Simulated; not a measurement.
## C₂H₇AlOSi, SMILES [OH][Al]1[CH2][CH]1[SiH3]: vertical energies of changing the electron count, step by step

Program: an electronic-structure code through its Python package.

The script reads `c2h7alosi.xyz`:
```text
12

O    -1.11760    2.63800    1.42780
Al   -0.47470    1.02320    1.04670
C     0.78380   -0.48340    1.12180
C    -0.29970   -0.76070    0.21640
Si    0.01730   -0.73340   -1.62900
H    -0.77770    3.28880    0.72090
H     1.81770   -0.31500    0.63380
H     0.84560   -1.04310    2.07810
H    -1.07500   -1.52530    0.63660
H     0.98870    0.34210   -1.87490
H     0.57140   -2.02010   -1.99710
H    -1.20300   -0.46620   -2.34710
```

Typed at the interpreter:
```pycon
>>> import dft as az
>>> def single_point(molecule, charge=0, unpaired=0):
...     calc = (
...         molecule.calculation()
...         .basis(gaussian="def2-TZVP")
...         .correlation("mp2")
...     )
...     if charge:
...         calc = calc.charge(charge)
...     if unpaired:
...         calc = calc.spin("collinear", total=unpaired)
...     return calc.run(threads=1, backend="cpu").report["free_energy_ev"]
...
>>> mol = az.Crystal.molecule_from_extxyz("c2h7alosi.xyz")
>>> parent = single_point(mol, 0, 0)
>>> cation = single_point(mol, 1, 1)
>>> print(f"E(N)   = {parent:.5f} eV")
E(N)   = -18675.70121 eV
>>> print(f"E(N-1) = {cation:.5f} eV  (1 unpaired)")
E(N-1) = -18668.75929 eV  (1 unpaired)
>>> print(f"vertical ionisation energy {cation - parent:.3f} eV")
vertical ionisation energy 6.942 eV
```

At this unrelaxed geometry removing an electron costs 6.94 eV.

Reading the output:
- The settings weren't tested for convergence.
- The geometry is a force-field or estimated start, not a minimum of this method, and the basis set is short of its limit. All parts are taken at fixed geometry, without zero-point energy. At an unrelaxed start these energies can be a whole eV from those at the minimum, and a small affinity can change sign.
- Hardware and time: 23 s on 1 thread of Arm Neoverse V2, on a shared host, peak memory 0.6 GiB.
